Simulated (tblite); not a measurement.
# How the settings of tblite move a run on Si3Sn

Simulated with tblite 0.8.0. This is a test of settings. The cell was built from a prototype and was relaxed with r2SCAN in plane waves (unnamed code). Not every such cell is a known phase. All runs are without spin polarisation.

Space group P-4m2 (No. 115), tetragonal; conventional cell a = 4.038 Å, c = 5.749 Å, 23.43 Å³ an atom. Around Si lie 2 Si at 2.40 Å and 2 Sn at 2.56 Å; around Si lie 4 Si at 2.40 Å; around Sn lie 4 Si at 2.56 Å.

The base run uses GFN1-xTB on a cluster of 72 atoms.

```python
import json
from ase import Atoms
from ase.build import make_supercell
from ase.units import Bohr, GPa, Hartree
from tblite.interface import Calculator

atoms = Atoms(['Si', 'Si', 'Si', 'Sn'],
              cell=[[4.03763891, 0.0, 0.0], [0.0, 4.03763891, 0.0], [0.0, 0.0, 5.74862053]],
              scaled_positions=[[0.5, 0.0, 0.774601063], [0.5, 0.5, 0.0], [0.0, 0.5, 0.225398937], [0.0, 0.0, 0.5]],
              pbc=True)
cluster = make_supercell(atoms, [[3, 0, 0], [0, 3, 0], [0, 0, 2]])
calc = Calculator('GFN1-xTB', cluster.numbers, cluster.positions / Bohr, lattice=cluster.cell[:] / Bohr, periodic=cluster.pbc)
calc.set('temperature', 0.02 / Hartree)
calc.set('max-iter', 150)
res = calc.singlepoint()
levels = res.get('orbital-energies') * Hartree
nv = round(res.get('orbital-occupations').sum() / 2)
cells = len(cluster) // len(atoms)
out = {'energy_per_cell': res.get('energy') * Hartree / cells, 'homo': levels[nv - 1], 'lumo': levels[nv],
       'stress': (-res.get('virial') * Hartree / cluster.get_volume() / GPa).tolist(), 'charges': res.get('charges')[:len(atoms)].tolist(), 'electrons': 2 * nv / cells}
json.dump(out, open('results.json', 'w'))
for key, value in out.items():
    print(key, value)
```

Command: `python run.py`. It took 4.2 s on 1 thread of Arm Neoverse V1 (shared host), peak memory 0.15 GiB.

It converged with a gap of 0.37 eV and a pressure of 3.26 GPa (positive in compression). xTB was fitted to molecules, so gaps, charges and pressures of solids can be far off.

Each further run moved one setting: mixer-damping (damping of the charge mixer); temperature (electronic temperature in eV); method (Hamiltonian); max-iter (limit on cycles); cluster (size of the cluster in conventional cells). Changes are from the base run, which isn't itself converged in every setting; energies of another Hamiltonian, functional, basis or charge aren't compared, and those at a high electronic temperature are mostly its entropy term.

```json
{"setting": "mixer-damping = 0.7", "how it ended": "converged", "gap change (eV)": "0.00", "energy change (meV/atom)": "0.0", "pressure change (GPa)": "0.00", "time (s)": "4.2"}
{"setting": "temperature = 0.001", "how it ended": "converged", "gap change (eV)": "0.00", "energy change (meV/atom)": "0.0", "pressure change (GPa)": "0.00", "time (s)": "4.1"}
{"setting": "method = IPEA1-xTB", "how it ended": "converged", "gap change (eV)": "-0.16", "energy change (meV/atom)": "–", "pressure change (GPa)": "-1.35", "time (s)": "5.8"}
{"setting": "max-iter = 5 (poor on purpose)", "how it ended": "not converged", "gap change (eV)": "–", "energy change (meV/atom)": "–", "pressure change (GPa)": "–", "time (s)": "3.5"}
{"setting": "cluster = 1x1x1 (poor on purpose)", "how it ended": "converged", "gap change (eV)": "-0.19", "energy change (meV/atom)": "3446.9", "pressure change (GPa)": "11.64", "time (s)": "0.77"}
```

mixer-damping = 0.7 changes nothing that matters here. temperature = 0.001 changes nothing that matters here. With max-iter = 5 the cycle ended unconverged.

The end of the log, shortened, for max-iter = 5:

```
------------------------------------------------------------
  cycle        total energy    energy error   density error
------------------------------------------------------------
      1     -144.8718092735  -1.4523005E+02   4.0658510E-01
      2     -145.0832599040  -2.1145063E-01   2.6107289E-01
      3     -145.0346677266   4.8592177E-02   7.5985721E-02
      4     -145.1126621831  -7.7994457E-02   5.2205202E-03
      5     -145.1132985133  -6.3633015E-04   9.4599471E-04
------------------------------------------------------------
 total:                                   2.852 sec
tblite.exceptions.TBLiteRuntimeError: SCF not converged in 5 cycles
```

